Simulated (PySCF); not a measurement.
# C₆H₈O: a tour of settings, part 2 of 2

PySCF 2.14.0. Atoms count from 0. The steps go on from the part before.

### Step 5. J couplings: PBE0/6-311G**

The job: settings as JSON, then the geometry in Å.

```
{"job": {"kind": "j", "xc": "PBE0", "basis": "6-311G**", "grid": 4}, "charge": 0, "multiplicity": 1}
C     -2.403453     2.459530    -0.434433
C     -1.817035     1.434664    -0.223158
C     -1.104065     0.226143     0.023360
C     -1.758870    -0.895237     0.332572
O      0.240617     0.392355    -0.099039
C      1.064341    -0.731594     0.121107
C      2.508218    -0.297703    -0.071075
H     -2.933777     3.346464    -0.615863
H     -1.267099    -1.830245     0.526374
H     -2.830832    -0.885185     0.395864
H      0.912456    -1.113151     1.140941
H      0.807284    -1.529630    -0.590115
H      3.172423    -1.141699     0.091222
H      2.754853     0.492608     0.632467
H      2.650526     0.080667    -1.079481
```

Method: PBE0/6-311G** indirect spin-spin coupling, non-relativistic, gas phase.

Standard output:

```text
coarse grid: 12568 points
cycle   1  E = -308.2045307500  dE =  9.740e-01  |g| = 6.026e-01  |ddm| = 3.302e+00
cycle   2  E = -308.1736272745  dE =  3.090e-02  |g| = 7.518e-01  |ddm| = 1.218e+00
cycle   3  E = -308.2776478297  dE = -1.040e-01  |g| = 1.272e-01  |ddm| = 7.107e-01
cycle   4  E = -308.2803932454  dE = -2.745e-03  |g| = 4.530e-02  |ddm| = 1.075e-01
cycle   5  E = -308.2807726354  dE = -3.794e-04  |g| = 1.922e-02  |ddm| = 4.429e-02
cycle   6  E = -308.2808673111  dE = -9.468e-05  |g| = 3.760e-03  |ddm| = 1.588e-02
cycle   7  E = -308.2808695125  dE = -2.201e-06  |g| = 2.392e-03  |ddm| = 3.639e-03
final grid: 325576 points
cycle   8  E = -308.2806794506  dE = -4.307e-05  |g| = 1.278e-02  |ddm| = 5.024e-02
cycle   9  E = -308.2806191030  dE =  6.035e-05  |g| = 2.137e-02  |ddm| = 2.085e-02
cycle  10  E = -308.2807087044  dE = -8.960e-05  |g| = 3.326e-03  |ddm| = 1.542e-02
cycle  11  E = -308.2807114861  dE = -2.782e-06  |g| = 6.897e-04  |ddm| = 2.562e-03
cycle  12  E = -308.2807115688  dE = -8.269e-08  |g| = 2.856e-04  |ddm| = 6.807e-04
cycle  13  E = -308.2807115864  dE = -1.760e-08  |g| = 8.196e-05  |ddm| = 2.359e-04
cycle  14  E = -308.2807115881  dE = -1.667e-09  |g| = 1.983e-05  |ddm| = 6.883e-05
cycle  15  E = -308.2807115882  dE = -9.436e-11  |g| = 5.628e-06  |ddm| = 1.870e-05
converged SCF energy = -308.2807115882

Indirect spin-spin couplings (Hz)
  i      j    bonds     total        FC       PSO       DSO        SD
  0 C    1 C    1    204.494   196.753     7.625     0.116         -
  0 C    2 C    2     15.781    15.681     0.213    -0.113         -
  0 C    3 C    3      2.233     2.439    -0.120    -0.086         -
  0 C    4 O    3     -2.053    -2.287     0.203     0.031         -
  0 C    5 C    4      0.535     0.536     0.077    -0.078         -
  0 C    7 H    1    237.671   238.578    -1.370     0.463         -
  0 C    8 H    4      0.732     0.790     0.357    -0.416         -
  0 C    9 H    4     -0.630    -0.456    -0.038    -0.136         -
  1 C    2 C    1    111.614   113.624    -2.312     0.302         -
  1 C    3 C    2      5.684     5.496     0.201    -0.013         -
  1 C    4 O    2    -15.866   -15.867     0.024    -0.023         -
  1 C    5 C    3      4.264     4.256     0.088    -0.080         -
  1 C    6 C    4     -0.237    -0.234     0.041    -0.044         -
  1 C    7 H    2     47.314    42.863     5.627    -1.176         -
  1 C    8 H    3     11.351    11.414     0.401    -0.464         -
  1 C    9 H    3      6.235     6.119    -0.019     0.135         -
  1 C   10 H    4     -0.446    -0.427     0.224    -0.243         -
  1 C   11 H    4     -0.445    -0.426     0.224    -0.243         -
  1 C   12 H    5      0.345     0.370     0.211    -0.236         -
  2 C    3 C    1     89.564    97.182    -7.867     0.248         -
  2 C    4 O    1     25.291    21.276     4.178    -0.163         -
  2 C    5 C    2     -1.397    -1.051    -0.328    -0.018         -
  2 C    6 C    3      5.109     5.138     0.054    -0.083         -
  2 C    7 H    3      5.023     5.116     0.335    -0.428         -
  2 C    8 H    2     -4.703    -3.174    -1.214    -0.315         -
  2 C    9 H    2      3.264     4.766    -1.222    -0.280         -
  2 C   10 H    3      1.073     1.268    -0.229     0.035         -
  2 C   11 H    3      1.066     1.261    -0.229     0.034         -
  2 C   12 H    4      1.502     1.577     0.260    -0.334         -
  2 C   13 H    4     -0.404    -0.351     0.202    -0.255         -
  2 C   14 H    4     -0.405    -0.352     0.202    -0.255         -
  3 C    4 O    2      3.561     0.901     2.627     0.033         -
  3 C    5 C    3      4.386     4.478    -0.109     0.018         -
  3 C    6 C    4     -0.192    -0.161     0.031    -0.062         -
  3 C    7 H    4     -2.345    -2.130     0.106    -0.321         -
  3 C    8 H    1    143.418   141.929     0.732     0.757         -
  3 C    9 H    1    152.907   151.569     0.626     0.712         -
  3 C   10 H    4      0.539     0.592    -0.221     0.168         -
  3 C   11 H    4      0.541     0.594    -0.221     0.168         -
  3 C   12 H    5     -0.204    -0.136     0.138    -0.206         -
  4 O    5 C    1     22.822    23.031    -0.068    -0.141         -
  4 O    6 C    2     -9.683    -9.777     0.109    -0.015         -
  4 O    7 H    4      1.465     1.369    -0.044     0.140         -
  4 O    8 H    3     -0.638    -1.008     0.305     0.064         -
  4 O    9 H    3     -0.886    -1.632     0.455     0.292         -
  4 O   10 H    2     -1.791    -1.351    -0.517     0.077         -
  4 O   11 H    2     -1.793    -1.353    -0.518     0.077         -
  4 O   12 H    3    -12.772   -12.848    -0.159     0.235         -
  4 O   13 H    3     -1.648    -1.535    -0.048    -0.065         -
  4 O   14 H    3     -1.644    -1.530    -0.048    -0.065         -
  5 C    6 C    1     36.750    37.133    -0.582     0.199         -
  5 C    7 H    5     -0.181    -0.117     0.199    -0.264         -
  5 C    8 H    4      0.690     0.631    -0.290     0.350         -
  5 C    9 H    4      0.956     1.040     0.262    -0.347         -
  5 C   10 H    1    129.298   128.170     0.085     1.043         -
  5 C   11 H    1    129.304   128.176     0.085     1.043         -
  5 C   12 H    2      0.399     0.383     0.132    -0.116         -
  5 C   13 H    2     -6.793    -6.698     0.027    -0.123         -
  5 C   14 H    2     -6.798    -6.702     0.027    -0.123         -
  6 C   10 H    2     -2.803    -2.678     0.060    -0.185         -
  6 C   11 H    2     -2.800    -2.674     0.060    -0.185         -
  6 C   12 H    1    115.758   113.868     1.253     0.637         -
  6 C   13 H    1    118.738   116.947     1.120     0.671         -
  6 C   14 H    1    118.693   116.902     1.121     0.671         -
  7 H    8 H    5      0.264     0.553     1.056    -1.345         -
  7 H    9 H    5      0.559     0.802     0.533    -0.776         -
  7 H   10 H    6     -0.172     0.015     0.744    -0.932         -
  7 H   11 H    6     -0.172     0.015     0.744    -0.931         -
  7 H   12 H    7     -0.192    -0.055     0.601    -0.738         -
  8 H    9 H    2     -5.728    -5.582     3.169    -3.315         -
  8 H   12 H    6      0.185     0.233     0.276    -0.324         -
  9 H   10 H    5     -0.547    -0.343     0.859    -1.063         -
  9 H   11 H    5     -0.547    -0.342     0.860    -1.064         -
 10 H   11 H    2     -8.680    -8.555     1.720    -1.845         -
 10 H   12 H    3      1.843     1.917     0.344    -0.417         -
 10 H   13 H    3      4.072     4.163     0.308    -0.399         -
 10 H   14 H    3     11.286    11.771     2.350    -2.835         -
 11 H   12 H    3      1.844     1.917     0.343    -0.416         -
 11 H   13 H    3     11.284    11.769     2.350    -2.835         -
 11 H   14 H    3      4.072     4.163     0.308    -0.399         -
 12 H   13 H    2    -12.961   -12.734     2.529    -2.755         -
 12 H   14 H    2    -12.979   -12.752     2.527    -2.753         -
 13 H   14 H    2    -12.079   -11.895     2.396    -2.579         -
```

It took 26 s on 1 thread of Intel Xeon 6975P-C, shared host; peak memory 0.8 GiB.

The basis is not made for couplings: without tight functions at the nuclei these values are rough.

Couplings of 1 Hz or more over one to four bonds, nine at most for each number, with means over like pairs (isotopes 13C, 1H, 17O):

```csv
pair,bonds,J (Hz),Fermi contact (Hz),dihedral (°)
C0–H7,1,237.7,238.6,–
C0–C1,1,204.5,196.8,–
C3–H9,1,152.9,151.6,–
C3–H8,1,143.4,141.9,–
C5–H10,1,129.3,128.2,–
C6–H12,1,117.7,115.9,–
C1–C2,1,111.6,113.6,–
C2–C3,1,89.6,97.2,–
C5–C6,1,36.8,37.1,–
C1–H7,2,47.3,42.9,–
C1–O4,2,-15.9,-15.9,–
C0–C2,2,15.8,15.7,–
H12–H13,2,-12.7,-12.5,–
O4–C6,2,-9.7,-9.8,–
H10–H11,2,-8.7,-8.6,–
H8–H9,2,-5.7,-5.6,–
C1–C3,2,5.7,5.5,–
C2–H8,2,-4.7,-3.2,–
C1–H8,3,11.4,11.4,180
C1–H9,3,6.2,6.1,0
H10–H12,3,5.7,6.0,–
O4–H12,3,-5.4,-5.3,–
C2–C6,3,5.1,5.1,-180
C2–H7,3,5.0,5.1,–
C3–C5,3,4.4,4.5,0
C1–C5,3,4.3,4.3,180
C0–C3,3,2.2,2.4,–
C3–H7,4,-2.3,-2.1,–
O4–H7,4,1.5,1.4,–
```

Means hide unlike values in this fixed geometry: H10–H12 from 1.8 to 11.3 Hz; O4–H12 from -12.8 to -1.6 Hz. They hold only if the pairs exchange fast.

The spin-dipole term was not solved, so all couplings lack that part.

The response was solved for the nuclei of C, H alone, so couplings that need other nuclei can be missing.

Quadrupole couplings from the field gradients of the same density:

| atom | isotope | eQq/h (MHz) | η |
| --- | --- | --- | --- |
| O4 | 17O | -11.2 | 0.67 |

Shifts (PBE0/pcSseg-1, unscaled) and these couplings together give the proton spectrum at 300 MHz below.

1H NMR δ 4.89 (d, J = 5.7 Hz, 1H), 4.42 (d, J = 5.7 Hz, 1H), 3.68 (q, J = 5.7 Hz, 2H), 2.38 (s, 1H), 1.43 (t, J = 5.7 Hz, 3H). The letters are first-order; like nuclei with unlike couplings give more lines.

### Step 6. Excited states and response: OLYP/3-21G

Settings changed since step 5:

```diff
@@ -1,2 +1,2 @@
-{"job": {"kind": "j", "xc": "PBE0", "basis": "6-311G**", "grid": 4}, "charge": 0, "multiplicity": 1}
+{"job": {"kind": "uv", "xc": "OLYP", "basis": "3-21G", "nstates": 25, "ntriplets": 2, "tda": true, "grid": 1}, "charge": 0, "multiplicity": 1}
 C     -2.403453     2.459530    -0.434433
```

With the program's defaults for keys left out, this is: TDA OLYP/3-21G, vertical, gas phase, core orbitals frozen in the response.

Standard output:

```text
final grid: 56040 points
cycle   1  E = -306.6683977266  dE =  6.703e-01  |g| = 6.029e-01  |ddm| = 4.253e+00
cycle   2  E = -306.5473893674  dE =  1.210e-01  |g| = 9.912e-01  |ddm| = 1.849e+00
cycle   3  E = -306.7413647838  dE = -1.940e-01  |g| = 2.095e-01  |ddm| = 1.196e+00
cycle   4  E = -306.7501399909  dE = -8.775e-03  |g| = 7.890e-02  |ddm| = 2.887e-01
cycle   5  E = -306.7516664776  dE = -1.526e-03  |g| = 2.853e-02  |ddm| = 1.164e-01
cycle   6  E = -306.7519011304  dE = -2.347e-04  |g| = 9.689e-03  |ddm| = 3.862e-02
cycle   7  E = -306.7519204050  dE = -1.927e-05  |g| = 4.911e-03  |ddm| = 1.216e-02
cycle   8  E = -306.7519266020  dE = -6.197e-06  |g| = 9.548e-04  |ddm| = 4.992e-03
cycle   9  E = -306.7519268381  dE = -2.361e-07  |g| = 7.726e-05  |ddm| = 1.198e-03
cycle  10  E = -306.7519268403  dE = -2.177e-09  |g| = 2.252e-05  |ddm| = 1.549e-04
cycle  11  E = -306.7519268403  dE = -6.241e-11  |g| = 1.506e-05  |ddm| = 4.505e-05
converged SCF energy = -306.7519268403

Static polarisability (au): isotropic 59.588, principal 30.660 60.593 87.511

Singlet excitations
state   eV       nm        f      main configurations
  1   5.6581    219.1   0.00042   H->L+1 0.99
  2   6.0744    204.1   0.15425   H->L 0.69, H-1->L 0.16, H->L+3 0.08
  3   6.0783    204.0   0.00022   H-2->L 0.99
  4   6.4802    191.3   0.13449   H-1->L 0.66, H-2->L+1 0.22, H->L 0.10
  5   6.9289    178.9   0.00029   H-3->L 0.98
  6   7.1614    173.1   0.00003   H-1->L+1 0.98
  7   7.8196    158.6   0.00897   H->L+2 0.99
  8   7.8541    157.9   0.03954   H-4->L 0.82, H->L+3 0.11
  9   8.1036    153.0   0.00159   H-3->L+1 0.99
 10   8.2413    150.4   0.00019   H->L+4 0.99
 11   8.4646    146.5   0.00021   H->L+5 0.96
 12   8.6052    144.1   0.12470   H->L+3 0.44, H-6->L 0.18, H-2->L+1 0.15
 13   8.6079    144.0   0.00069   H-5->L 0.94
 14   8.8833    139.6   0.00010   H-4->L+1 0.97
 15   8.9686    138.2   0.00173   H->L+6 0.86, H-7->L 0.09
 16   8.9953    137.8   0.16600   H->L+7 0.77
 17   8.9999    137.8   0.00146   H-7->L 0.89, H->L+6 0.08
 18   9.2320    134.3   0.54969   H-6->L 0.33, H-2->L+1 0.19, H-1->L+3 0.13
 19   9.2623    133.9   0.00091   H->L+8 0.54, H-8->L 0.35, H-1->L+2 0.09
 20   9.2854    133.5   0.00679   H-1->L+2 0.90
 21   9.3549    132.5   0.00209   H-8->L 0.58, H->L+8 0.39
 22   9.4025    131.9   0.06241   H-2->L+2 0.88
 23   9.5089    130.4   0.08700   H-6->L 0.30, H-1->L+3 0.20, H->L+3 0.14
 24   9.8188    126.3   0.00040   H-2->L+3 0.96
 25   9.8582    125.8   0.08558   H-5->L+1 0.84

Triplet excitations (Tamm-Dancoff, eV): 3.6645 5.2913
```

It took 5.7 s on 1 thread of Intel Xeon 6975P-C, shared host; peak memory 0.52 GiB.

This run: HOMO -5.05 eV, LUMO -0.67 eV; lowest singlet 5.66 eV.

### Step 7. Run by run: NMR shifts

Shifts (ppm) of some atoms, chosen among heavy atoms and hydrogens apart, means over like atoms, with basis size and wall time:

| run | C1 | C0 | C5 | C6 | H9 | H12 | O4 | functions | time |
| --- | --- | --- | --- | --- | --- | --- | --- | --- | --- |
| PBE0/pcSseg-1 | 85.0 | 83.3 | 65.4 | 17.2 | 4.89 | 1.43 | 149.4 | 159 | 13 s |
| PBE0/pcseg-1 | 81.6 | 78.8 | 67.8 | 18.6 | 4.96 | 1.49 | 141.1 | 138 | 12 s |

### Step 8. Comparing the runs: electronic excitations

Excitations and ground-state properties, with basis size and wall time:

| run | lowest singlet (eV) | brightest (eV) | f | gap (eV) | α (Å³) | μ (D) | functions | time |
| --- | --- | --- | --- | --- | --- | --- | --- | --- |
| PBE0/def2-SVPD | 5.74 | 5.74 | 0.233 | 6.23 | 11.57 | 1.28 | 207 | 20 s |
| OLYP/3-21G | 5.66 | 9.23 | 0.550 | 4.39 | 8.83 | 1.29 | 79 | 5.7 s |

### Step 9. Outcome

The summary covers parts 1 to 2.

| quantity | value |
| --- | --- |
| 13C shifts against TMS (PBE0/pcSseg-1) | 152.4, 98.1, 85.0, 83.3, 65.4, 17.2 ppm |
| 1H shifts against TMS (PBE0/pcSseg-1, means over atoms taken as alike) | 4.89, 4.42, 3.68, 2.38, 1.43 ppm |
| 17O shifts against H2O (PBE0/pcSseg-1) | 149.4 ppm |
| lowest singlet (PBE0/def2-SVPD) | 5.74 eV (216 nm), f = 0.233 |
| lowest triplet | 3.54 eV |
| largest coupling of the table (PBE0/6-311G**) | 1J(C,H) C0–H7, 237.7 Hz |
| range of the shift of O4 | 141.1 to 149.4 ppm |
| range of the lowest singlet | 5.66 to 5.74 eV |

In words: Single values in the summary come from the first sound run of each kind (PBE0/pcSseg-1; PBE0/def2-SVPD; PBE0/6-311G**), which need not be the best level. The most deshielded carbon is C2 (alkene carbon bearing oxygen), at 152.4 ppm: an sp2 carbon further deshielded by the attached heteroatom. At PBE0/pcSseg-1: The largest span, 299 ppm, is at C1, where the paramagnetic term is -148 ppm. The lowest singlet, at 5.74 eV, is HOMO→LUMO 0.89 and is bright. The lowest triplet lies 2.21 eV below the lowest singlet (triplets in Tamm-Dancoff, singlets in full TDDFT). Of the pairs tabulated at PBE0/6-311G**, C0–H7 couples most strongly (237.7 Hz; Fermi contact 238.6 Hz). Couplings across rotatable bonds belong to this one conformer; where others are populated, the observed values are averages. Across the 2 runs the shift of O4 moves most, between 141.1 (PBE0/pcseg-1) and 149.4 ppm (PBE0/pcSseg-1). The lowest singlet runs from 5.66 eV (OLYP/3-21G) to 5.74 eV (PBE0/def2-SVPD), while the orbital gap spans 4.39 to 6.23 eV. Some runs use the Tamm-Dancoff approximation and others full TDDFT, which shifts states apart from functional and basis. The lowest state need not be the same one in every run. The runs solved for a few states only, so the brightest column depends on that window. Couplings from bases without tight functions are rough.
